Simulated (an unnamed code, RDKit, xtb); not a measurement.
**Isomers of C5H9FSSi, a sample narrowed down**

Which of a sample of isomers of C5H9FSSi is the most stable in the gas at 298.15 K, and what are its properties? The sample is small against all isomers, and the most stable one of this formula need not be in it.

The funnel: GFN2-xTB relaxations, single points with a density functional, relaxations at B3LYP-D3(BJ)/def2-SVP, harmonic vibrations (at GFN2-xTB), and a last energy at a higher level. All values are calculated.

## (1) Possible bonding patterns

Isomers were taken from a list of plausible structures; this is a sample, not all of them. That gives 14 candidates.

```csv
label,SMILES,spin
c002,CSC1=CC[SiH2][C@@H]1F,singlet
c016,F[SiH2]C1=CCCCS1,singlet
c026,C#C[C@H]([SiH2]F)SCC,singlet
c084,CS[SiH2]C1=CC[C@@H]1F,singlet
c126,C=C/C=C(\C)[Si@H](F)S,singlet
c162,F[C@@H]1C=CC[C@@H]1S[SiH3],singlet
c342,C=C1S[C@@H](F)C[Si@H]1C,singlet
c497,F[SiH2][C@@]12CC[C@@]1(S)C2,singlet
c599,C[C@@H]1[SiH2]CC(F)=CS1,singlet
c652,F[C@@H]1C=C(S[SiH3])CC1,singlet
c697,F[C@@H]1C[C@]12C[C@@H]2S[SiH3],singlet
c718,F[C@@H]1CC2(CC2)[Si@H]1S,singlet
c854,C/C=C(\[SiH2]F)C(C)=S,singlet
c972,CCC1=CS[C@H](F)[SiH2]1,singlet
```

Candidates are built by distance geometry, with a force field where one applies, in up to four conformers (letters a to d).

## (2) Search with GFN2-xTB

All 37 starts are relaxed the same way. One of them, c342a (taken from a list of plausible isomers, embedded by distance geometry and MMFF94), in full:

The input, start.xyz:

```xyz
17
c342a
C     -2.146685     2.070499    -1.414561
C     -0.939341     1.795062    -0.966536
C      1.724826     1.993438    -0.316505
C      1.398920     0.564798     0.128014
C     -1.046155     1.103640     2.031802
F      1.658795     2.865830     0.721598
S      0.568989     2.514915    -1.657985
Si    -0.500928     0.532234     0.390917
H     -3.023737     1.616184    -1.055405
H     -2.286732     2.815867    -2.214552
H      2.742480     2.030640    -0.782032
H      1.691920    -0.207006    -0.583581
H      1.885422     0.384315     1.092524
H     -1.022848    -0.798579     0.081521
H     -2.125407     1.124935     2.133681
H     -0.612186     2.124880     2.275635
H     -0.674432     0.445929     2.801666
```

Started as:

```console
xtb start.xyz --gfn 2 --opt
```

The log of the run (excerpt; [...] marks lines left out):

```text
* xtb version 6.7.1
[...]
          :  # basis functions                  53          :
[...]
          :  # electrons                        46          :
[...]
          :  Hamiltonian                  GFN2-xTB          :
[...]
          :  net charge                          0          :
          :  unpaired electrons                  0          :
[...]
   *** convergence criteria satisfied after 14 iterations ***
[...]
   *** GEOMETRY OPTIMIZATION CONVERGED AFTER 8 ITERATIONS ***
[...]
   *** convergence criteria satisfied after 3 iterations ***
[...]
         ::                     SUMMARY                     ::
         :::::::::::::::::::::::::::::::::::::::::::::::::::::
         :: total energy             -24.960177880405 Eh    ::
         :: gradient norm              0.000997107134 Eh/a0 ::
         :: HOMO-LUMO gap              3.450918299894 eV    ::
         ::.................................................::
         :: SCC energy               -25.234254279361 Eh    ::
         :: -> isotropic ES            0.035347876537 Eh    ::
         :: -> anisotropic ES          0.002010897307 Eh    ::
         :: -> anisotropic XC          0.006240159552 Eh    ::
         :: -> dispersion             -0.014452131551 Eh    ::
         :: repulsion energy           0.274076398956 Eh    ::
         :: add. restraining           0.000000000000 Eh    ::
         :: total charge              -0.000000000000 e     ::
         :::::::::::::::::::::::::::::::::::::::::::::::::::::
[...]
        23        2.0000           -0.3642241              -9.9110 (HOMO)
        24                         -0.2374052              -6.4601 (LUMO)
[...]
     #   Z          covCN         q      C6AA      α(0)
     1   6          2.901    -0.096    30.409     9.042
     2   6          2.828    -0.058    29.431     8.890
     3   6          3.698     0.182    17.847     6.042
     4   6          3.736    -0.171    23.928     6.981
     5   6          3.651    -0.204    24.897     7.167
     6   9          0.804    -0.253    11.797     4.057
     7  16          2.172    -0.174   148.434    20.505
     8  14          3.715     0.493    97.279    18.885
     9   1          0.926     0.033     2.538     2.491
    10   1          0.926     0.047     2.357     2.401
    11   1          0.924     0.041     2.431     2.438
    12   1          0.925     0.034     2.536     2.490
    13   1          0.925     0.042     2.428     2.437
    14   1          0.917    -0.070     4.616     3.360
[...]
molecular dipole:
                 x           y           z       tot (Debye)
 q only:       -0.490      -1.171       0.392
   full:       -0.225      -1.045       0.516       3.017
molecular quadrupole (traceless):
[...]
          | TOTAL ENERGY              -24.960177880405 Eh   |
          | GRADIENT NORM               0.000997107134 Eh/α |
          | HOMO-LUMO GAP               3.450918299894 eV   |
           -------------------------------------------------
[...]
```

## (3) The minima found

37 of the 37 relaxations converged. 37 distinct structures remain, the lowest 22 here:

```csv
label,start,SMILES after,spin,energy (kcal/mol)
c016a,drawn,F[SiH2]C1=CCCCS1,singlet,0.0
c126b,drawn,C=C/C=C(\C)[Si@H](F)S,singlet,11.9
c126c,drawn,C=C/C=C(\C)[Si@H](F)S,singlet,12.1
c126a,drawn,C=C/C=C(\C)[Si@H](F)S,singlet,12.5
c126d,drawn,C=C/C=C(\C)[Si@H](F)S,singlet,12.8
c497a,drawn,F[SiH2][C@@]12CC[C@@]1(S)C2,singlet,14.5
c854b,drawn,C/C=C(\[SiH2]F)C(C)=S,singlet,14.8
c854c,drawn,C/C=C(\[SiH2]F)C(C)=S,singlet,15.1
c854a,drawn,C/C=C(\[SiH2]F)C(C)=S,singlet,15.4
c652a,drawn,F[C@@H]1C=C(S[SiH3])CC1,singlet,19.7
c652d,drawn,F[C@@H]1C=C(S[SiH3])CC1,singlet,19.9
c652c,drawn,F[C@@H]1C=C(S[SiH3])CC1,singlet,20.0
c652b,drawn,F[C@@H]1C=C(S[SiH3])CC1,singlet,20.3
c162b,drawn,F[C@@H]1C=CC[C@@H]1S[SiH3],singlet,25.4
c162a,drawn,F[C@@H]1C=CC[C@@H]1S[SiH3],singlet,26.2
c162c,drawn,F[C@@H]1C=CC[C@@H]1S[SiH3],singlet,28.5
c162d,drawn,F[C@@H]1C=CC[C@@H]1S[SiH3],singlet,28.6
c026a,drawn,C#C[C@H]([SiH2]F)SCC,singlet,39.8
c026c,drawn,C#C[C@H]([SiH2]F)SCC,singlet,40.2
c026b,drawn,C#C[C@H]([SiH2]F)SCC,singlet,40.7
c026d,drawn,C#C[C@H]([SiH2]F)SCC,singlet,41.2
c718b,drawn,F[C@@H]1CC2(CC2)[Si@H]1S,singlet,45.1
```

## (4) Screening with a density functional

A choice of the minima (the low ones first, few conformers of a pattern, up to a cap) and the lowest that fell apart get a single point at r2SCAN-D4/def2-SVP on the tight-binding geometry, and one at HF/STO-3G for comparison. The lowest singlets are also tried as triplets at the same geometry (label ending in t). Within 30 kcal/mol but not screened, among others: c126a, c126d, c854a, c652c, c652b, c162c, c162d. The first, c016a:

The input, input.yaml:

```yaml
crystal:
  periodic: [false, false, false]
  atoms:
    - symbol: C
      position_ang: [0.734765, -1.739102, 0.450713]
    - symbol: C
      position_ang: [-0.102859, -1.400482, -0.529366]
    - symbol: C
      position_ang: [-0.329784, -0.037361, -1.106616]
    - symbol: C
      position_ang: [0.177555, 1.084707, -0.205937]
    - symbol: C
      position_ang: [1.633499, 0.862315, 0.158539]
    - symbol: F
      position_ang: [-0.102652, -4.399998, 0.251633]
    - symbol: S
      position_ang: [1.808465, -0.585436, 1.254538]
    - symbol: Si
      position_ang: [0.904292, -3.488222, 1.123094]
    - symbol: H
      position_ang: [0.435690, -3.596829, 2.495574]
    - symbol: H
      position_ang: [2.229352, -4.037971, 0.882995]
    - symbol: H
      position_ang: [-0.694891, -2.189438, -0.974441]
    - symbol: H
      position_ang: [0.165241, 0.021025, -2.083209]
    - symbol: H
      position_ang: [-1.400498, 0.092846, -1.285406]
    - symbol: H
      position_ang: [0.074656, 2.044766, -0.717622]
    - symbol: H
      position_ang: [-0.418566, 1.121102, 0.708846]
    - symbol: H
      position_ang: [2.243707, 0.687001, -0.728253]
    - symbol: H
      position_ang: [2.044771, 1.700738, 0.719640]
basis:
  gaussian: {orbitals: def2-SVP}
scf: {lower_state_search: off}
hamiltonian: {xc: {name: r2SCAN}, dispersion: d4}
```

Started as:

```console
dft run input.yaml --threads 4 --pin off --max-ram 7830MiB --events-out events.jsonl --progress --plain --runs-dir runs
```

The log of the run (excerpt; [...] marks lines left out):

```text
Warning: RAYON_NUM_THREADS=4 ignored (pool sized by the plan → 4); use --threads N
Functional definition: r2SCAN
  name "r2SCAN"
[...]
1861 factors; their error is unknown
[...]
mean field -26745.22465431 eV, -982.8688774813 hartree, gradient 5.1e-6 eV, S^2 0.000000; 0 other end points of the search recorded, 0 dependent functions left out
reference -26745.22466652 eV, -982.8688779302 hartree; 39, 39 occupied and 126, 126 virtual orbitals, 1861 factors
Total energy: -26745.35755055 eV, -982.8737613281 hartree
Checks for a lower state left out: stability, starts, cluster_reference, orbital_swaps, neighbouring_geometries, increment
```

It took 2.6 s on 4 threads of Arm Neoverse V1, shared host; peak memory 0.24 GiB.

Relative energies in kcal/mol, each column from its lowest structure that stays in one piece:

```csv
label,SMILES,spin,GFN2-xTB,HF/STO-3G,r2SCAN-D4/def2-SVP
c126c,C=C/C=C(\C)[Si@H](F)S,singlet,12.1,35.9,0.0
c126b,C=C/C=C(\C)[Si@H](F)S,singlet,11.9,36.4,0.5
c016a,F[SiH2]C1=CCCCS1,singlet,0.0,0.0,5.6
c854c,C/C=C(\[SiH2]F)C(C)=S,singlet,15.1,51.5,21.5
c854b,C/C=C(\[SiH2]F)C(C)=S,singlet,14.8,51.7,21.6
c497a,F[SiH2][C@@]12CC[C@@]1(S)C2,singlet,14.5,31.3,34.3
c652d,F[C@@H]1C=C(S[SiH3])CC1,singlet,19.9,10.9,38.2
c652a,F[C@@H]1C=C(S[SiH3])CC1,singlet,19.7,10.7,38.7
c162a,F[C@@H]1C=CC[C@@H]1S[SiH3],singlet,26.2,20.1,42.7
c162b,F[C@@H]1C=CC[C@@H]1S[SiH3],singlet,25.4,20.7,42.7
c126ct,C=C/C=C(\C)[Si@H](F)S,triplet,–,–,66.6
c016at,F[SiH2]C1=CCCCS1,triplet,–,–,85.2
```

Measured from c126c, GFN2-xTB misplaces c497a by 32 kcal/mol against r2SCAN-D4/def2-SVP, so minima dropped on its energies alone could hide the lowest isomer.

## (5) Refinement at B3LYP-D3(BJ)/def2-SVP

3 candidates are relaxed at B3LYP-D3(BJ)/def2-SVP (chosen among the lowest in one piece, one conformer a pattern). The first, c126c:

The input, input.yaml:

```yaml
crystal:
  periodic: [false, false, false]
  atoms:
    - {symbol: C, position_ang: [-0.811194, 0.218535, 1.970398]}
    - {symbol: C, position_ang: [-0.186555, 0.277736, 0.796827]}
    - {symbol: C, position_ang: [0.509312, -0.852275, 0.230414]}
    - {symbol: C, position_ang: [1.174423, -0.902272, -0.936983]}
    - {symbol: C, position_ang: [1.310441, 0.247906, -1.889386]}
    - {symbol: F, position_ang: [1.988051, -3.565499, -0.262570]}
    - {symbol: S, position_ang: [4.058657, -2.084254, -1.925490]}
    - {symbol: Si, position_ang: [1.996779, -2.496980, -1.473595]}
    - {symbol: H, position_ang: [-0.823926, -0.685886, 2.556626]}
    - {symbol: H, position_ang: [-1.328638, 1.066299, 2.385447]}
    - {symbol: H, position_ang: [-0.197027, 1.201220, 0.235770]}
    - {symbol: H, position_ang: [0.475783, -1.747512, 0.838930]}
    - {symbol: H, position_ang: [0.725234, 0.052648, -2.788503]}
    - {symbol: H, position_ang: [0.979978, 1.188068, -1.459531]}
    - {symbol: H, position_ang: [2.351063, 0.354090, -2.194682]}
    - {symbol: H, position_ang: [1.384506, -3.224345, -2.571084]}
    - {symbol: H, position_ang: [4.491640, -3.308759, -1.674098]}
basis:
  gaussian: {orbitals: def2-SVP}
hamiltonian: {xc: {name: B3LYP}, dispersion: d3bj}
magnetization: {spin_polarized: false, initial_magnetization: 0}
scf: {lower_state_search: off}
relax: {f_tol: 0.006}
```

Started as:

```console
dft run input.yaml --threads 4 --pin off --max-ram 7830MiB --events-out events.jsonl --progress --plain --runs-dir runs
```

The log of the run (excerpt; [...] marks lines left out):

```text
Warning: RAYON_NUM_THREADS=4 ignored (pool sized by the plan → 4); use --threads N
[...]
Functional definition: B3LYP
  name "B3LYP"
[...]
1808 factors; integrals over basis functions are off by at most 3.7e-4 eV
[...]
mean field -26752.36834871 eV, -983.1314034085 hartree, gradient 7.6e-6 eV, S^2 0.000000; 0 other end points of the search recorded, 0 dependent functions left out
[...]
reference -26752.36865337 eV, -983.1314146046 hartree; 39, 39 occupied and 126, 126 virtual orbitals, 1808 factors
relax step   1: F+E_penalty+E_count = -26753.19583049 eV  Δ(F+E_penalty+E_count) = +0.000e0 eV  max|allowed force component| = 1.065e0 eV/Å  Δτ_max = 0.0000 Å  (16 SCF iters, accepted)
[...]
relax step   6: F+E_penalty+E_count = -26753.37004242 eV  Δ(F+E_penalty+E_count) = -1.518e-2 eV  max|allowed force component| = 8.576e-2 eV/Å  Δτ_max = 0.1000 Å  (20 SCF iters, accepted)
[...]
Atom 8 at    -0.798652    -0.658565     2.617601 Å, force     0.000386    -0.000298    -0.000440 eV/Å
Atom 9 at    -1.336466     1.114639     2.395150 Å, force     0.000201     0.000242    -0.000403 eV/Å
Atom 10 at    -0.211488     1.204735     0.225186 Å, force     0.001011    -0.000845    -0.000692 eV/Å
Atom 11 at     0.531608    -1.756683     0.883958 Å, force    -0.000586     0.000689     0.000081 eV/Å
Atom 12 at     0.937151    -0.090083    -2.913434 Å, force     0.000617     0.000349     0.001829 eV/Å
Atom 13 at     0.741000     1.109825    -1.617051 Å, force     0.001085    -0.001188    -0.000936 eV/Å
Atom 14 at     2.359085     0.511652    -2.059239 Å, force    -0.002605    -0.000127    -0.000039 eV/Å
Atom 15 at     1.538186    -3.154930    -2.615053 Å, force     0.000194    -0.000472     0.000005 eV/Å
Atom 16 at     4.406989    -3.260415    -2.230399 Å, force     0.000414     0.000821     0.000598 eV/Å
Dipole moment:    -0.160642     0.208537    -0.205093 e Å
Checks for a lower state left out: stability, starts, cluster_reference, orbital_swaps, neighbouring_geometries, increment
```

It took 67 s on 4 threads of Arm Neoverse V1, shared host; peak memory 0.47 GiB.

Energy change by step (eV): 0.0000, -0.1080, -0.1299, -0.1590, -0.0734, -0.1742, -0.1723, -0.1779, -0.1794, -0.1800, -0.1804, -0.1806, -0.1808, -0.1810, -0.1811, -0.1811, -0.1812, -0.1812, -0.1812, -0.1812, -0.1813, -0.1813.

After the run. Bond lengths: C1–C2 1.344 Å, C2–C3 1.456 Å, C3–C4 1.357 Å, C4–C5 1.508 Å, C4–Si8 1.859 Å, F6–Si8 1.634 Å, S7–Si8 2.146 Å, C1–H9 1.095 Å, C1–H10 1.093 Å, C2–H11 1.094 Å, C3–H12 1.096 Å, C5–H13 1.104 Å, C5–H14 1.099 Å, C5–H15 1.103 Å, Si8–H16 1.486 Å, S7–H17 1.354 Å. Some angles: C1–C2–C3 123.1°, C2–C3–C4 127.3°, C3–C4–C5 125.2°, C3–C4–Si8 117.2°, C5–C4–Si8 117.6°, C4–Si8–F6 108.3°, C4–Si8–S7 107.5°, F6–Si8–S7 111.0°, C1–C2–H11 118.9°, C3–C2–H11 118.1°.

## (6) Ranking at B3LYP-D3(BJ)/def2-SVP

```csv
label,spin,r2SCAN-D4/def2-SVP (kcal/mol),"B3LYP-D3(BJ)/def2-SVP, relaxed (kcal/mol)",time
c126c,singlet,0.0,0.0,67 s
c016a,singlet,5.6,8.6,35 s
c854c,singlet,21.5,21.8,62 s
```

c126c: Bond lengths: C1–C2 1.344 Å, C2–C3 1.456 Å, C3–C4 1.357 Å, C4–C5 1.508 Å, C4–Si8 1.859 Å, F6–Si8 1.634 Å, S7–Si8 2.146 Å, C1–H9 1.095 Å, C1–H10 1.093 Å, C2–H11 1.094 Å, C3–H12 1.096 Å, C5–H13 1.104 Å, C5–H14 1.099 Å, C5–H15 1.103 Å, Si8–H16 1.486 Å, S7–H17 1.354 Å. Some angles: C1–C2–C3 123.1°, C2–C3–C4 127.3°, C3–C4–C5 125.2°, C3–C4–Si8 117.2°, C5–C4–Si8 117.6°, C4–Si8–F6 108.3°, C4–Si8–S7 107.5°, F6–Si8–S7 111.0°, C1–C2–H11 118.9°, C3–C2–H11 118.1°.

c016a: Some bond lengths: C1–C2 1.350 Å, C2–C3 1.505 Å, C3–C4 1.532 Å, C4–C5 1.527 Å, C1–S7 1.775 Å, C5–S7 1.832 Å, C1–Si8 1.868 Å, F6–Si8 1.634 Å, Si8–H9 1.487 Å, Si8–H10 1.486 Å, C2–H11 1.096 Å, C3–H12 1.107 Å, C3–H13 1.104 Å, C4–H14 1.103 Å, C4–H15 1.102 Å, C5–H16 1.102 Å. Some angles: C1–C2–C3 126.4°, C2–C1–S7 124.9°, C2–C1–Si8 120.2°, S7–C1–Si8 114.9°, C2–C3–C4 114.4°, C3–C4–C5 112.3°, C4–C5–S7 111.8°, C1–S7–C5 100.1°, C1–Si8–F6 107.2°, C1–C2–H11 117.3°.

c854c: Bond lengths: C1–C2 1.491 Å, C2–C3 1.358 Å, C3–C4 1.490 Å, C4–C5 1.510 Å, C4–S7 1.644 Å, C3–Si8 1.884 Å, F6–Si8 1.636 Å, C1–H9 1.104 Å, C1–H10 1.095 Å, C1–H11 1.105 Å, C2–H12 1.099 Å, Si8–H13 1.487 Å, Si8–H14 1.487 Å, C5–H15 1.106 Å, C5–H16 1.096 Å, C5–H17 1.104 Å. Some angles: C1–C2–C3 129.9°, C2–C3–C4 119.0°, C2–C3–Si8 124.6°, C4–C3–Si8 116.4°, C3–C4–C5 115.8°, C3–C4–S7 123.9°, C5–C4–S7 120.2°, C3–Si8–F6 111.2°, C1–C2–H12 115.1°, C3–C2–H12 115.1°. A long bond or contact: C2–S7 3.120 Å.

## (7) Are they minima? Harmonic frequencies

The lowest few in one piece go on as finalists. In this search the thermal terms come from GFN2-xTB at its own nearest minimum. The first, c126c:

The input, start.xyz:

```xyz
17
c126c
C     -0.804739     0.245566     2.000417
C     -0.182297     0.280138     0.809580
C      0.535768    -0.858609     0.255164
C      1.193542    -0.917332    -0.930232
C      1.305250     0.216631    -1.918672
F      1.727702    -3.593900    -0.165270
S      4.129437    -2.131560    -1.536703
Si     2.026451    -2.522388    -1.362513
H     -0.798652    -0.658565     2.617601
H     -1.336466     1.114639     2.395150
H     -0.211488     1.204735     0.225186
H      0.531608    -1.756683     0.883958
H      0.937151    -0.090083    -2.913434
H      0.741000     1.109825    -1.617051
H      2.359085     0.511652    -2.059239
H      1.538186    -3.154930    -2.615053
H      4.406989    -3.260415    -2.230399
```

Started as:

```console
xtb start.xyz --gfn 2 --ohess tight
```

The log of the run (excerpt; [...] marks lines left out):

```text
* xtb version 6.7.1
[...]
          :  # basis functions                  53          :
[...]
          :  # electrons                        46          :
[...]
          :  Hamiltonian                  GFN2-xTB          :
[...]
          :  net charge                          0          :
          :  unpaired electrons                  0          :
[...]
   *** convergence criteria satisfied after 14 iterations ***
[...]
   *** GEOMETRY OPTIMIZATION CONVERGED AFTER 33 ITERATIONS ***
[...]
   *** convergence criteria satisfied after 3 iterations ***
[...]
         ::                     SUMMARY                     ::
         :::::::::::::::::::::::::::::::::::::::::::::::::::::
         :: total energy             -25.031566233004 Eh    ::
         :: gradient norm              0.000288993311 Eh/a0 ::
         :: HOMO-LUMO gap              3.136876865918 eV    ::
         ::.................................................::
         :: SCC energy               -25.343675491964 Eh    ::
         :: -> isotropic ES            0.036046151506 Eh    ::
         :: -> anisotropic ES          0.002043372162 Eh    ::
         :: -> anisotropic XC          0.010583625377 Eh    ::
         :: -> dispersion             -0.013111447811 Eh    ::
         :: repulsion energy           0.312109258960 Eh    ::
         :: add. restraining           0.000000000000 Eh    ::
         :: total charge              -0.000000000000 e     ::
         :::::::::::::::::::::::::::::::::::::::::::::::::::::
[...]
        23        2.0000           -0.3840275             -10.4499 (HOMO)
        24                         -0.2687496              -7.3130 (LUMO)
[...]
molecular dipole:
                 x           y           z       tot (Debye)
 q only:       -0.618       0.114      -0.256
   full:       -0.853       0.109      -0.130       2.209
molecular quadrupole (traceless):
[...]
          | TOTAL ENERGY              -25.031566233004 Eh   |
          | TOTAL ENTHALPY            -24.897318908254 Eh   |
          | TOTAL FREE ENERGY         -24.948191778666 Eh   |
          | GRADIENT NORM               0.000288944401 Eh/α |
[...]
```

## (8) Thermal terms of the finalists

As xtb prints them, at 298.15 K, with its own treatment of low modes:

```csv
label,SMILES,spin,lowest mode (cm⁻¹),zero-point (kcal/mol),G − E (kcal/mol)
c126c,C=C/C=C(\C)[Si@H](F)S,singlet,21,76.3,52.3
c016a,F[SiH2]C1=CCCCS1,singlet,44,78.8,56.8
c854c,C/C=C(\[SiH2]F)C(C)=S,singlet,30,76.8,53.6
```

## (9) The final energy

Single points at CCSD(T)/def2-SVP + MP2/def2-TZVPP - MP2/def2-SVP on the refined geometries decide the order.

c126c, CCSD(T)/def2-SVP:

The input, input.yaml:

```yaml
crystal:
  periodic: [false, false, false]
  atoms:
    - symbol: C
      position_ang: [-0.804739, 0.245566, 2.000417]
    - symbol: C
      position_ang: [-0.182297, 0.280138, 0.809580]
    - symbol: C
      position_ang: [0.535768, -0.858609, 0.255164]
    - symbol: C
      position_ang: [1.193542, -0.917332, -0.930232]
    - symbol: C
      position_ang: [1.305250, 0.216631, -1.918672]
    - symbol: F
      position_ang: [1.727702, -3.593900, -0.165270]
    - symbol: S
      position_ang: [4.129437, -2.131560, -1.536703]
    - symbol: Si
      position_ang: [2.026451, -2.522388, -1.362513]
    - symbol: H
      position_ang: [-0.798652, -0.658565, 2.617601]
    - symbol: H
      position_ang: [-1.336466, 1.114639, 2.395150]
    - symbol: H
      position_ang: [-0.211488, 1.204735, 0.225186]
    - symbol: H
      position_ang: [0.531608, -1.756683, 0.883958]
    - symbol: H
      position_ang: [0.937151, -0.090083, -2.913434]
    - symbol: H
      position_ang: [0.741000, 1.109825, -1.617051]
    - symbol: H
      position_ang: [2.359085, 0.511652, -2.059239]
    - symbol: H
      position_ang: [1.538186, -3.154930, -2.615053]
    - symbol: H
      position_ang: [4.406989, -3.260415, -2.230399]
basis:
  gaussian:
    orbitals: def2-SVP
correlation:
  method: ccsd_t
  frozen_orbitals: {S: 5, H: 0, Si: 5, C: 1, F: 1}
```

Started as:

```console
dft run input.yaml --threads 4 --pin off --max-ram 7830MiB --events-out events.jsonl --progress --plain --runs-dir runs
```

The log of the run (excerpt; [...] marks lines left out):

```text
Warning: RAYON_NUM_THREADS=4 ignored (pool sized by the plan → 4); use --threads N
Functional definition: HF
  name "HF"
[...]
1651 factors; integrals over basis functions are off by at most 1.3e-3 eV
[...]
mean field -26670.11499090 eV, -980.1086482622 hartree, gradient 1.9e-6 eV, S^2 0.000000; 0 other end points of the search recorded, 0 dependent functions left out; unrestricted orbitals would lower it
16 core orbitals not correlated: weight in the atoms' cores, before any rotation towards them, 1.000 or more for the frozen orbitals, at most 0.000 for the correlated occupied ones
reference -26670.11499090 eV, -980.1086482622 hartree; 23, 23 occupied and 126, 126 virtual orbitals, 1651 factors
second order -29.44616365 eV of doubles, -0.00000000 eV of singles
cycle   1  -30.57371877 eV  change    -1.1e0 eV  update   1.3e-1
[...]
cycle   9  -31.58375321 eV  change   -1.5e-5 eV  update   5.2e-5
perturbative correction -1.04990301 eV, -0.0385832241 hartree
Total energy: -26702.74864712 eV, -981.3079130086 hartree
```

Run time: 56 s. Hardware: 4 threads of Arm Neoverse V1, shared host; peak memory 1.8 GiB.

(Continued in part 2 of 2.)
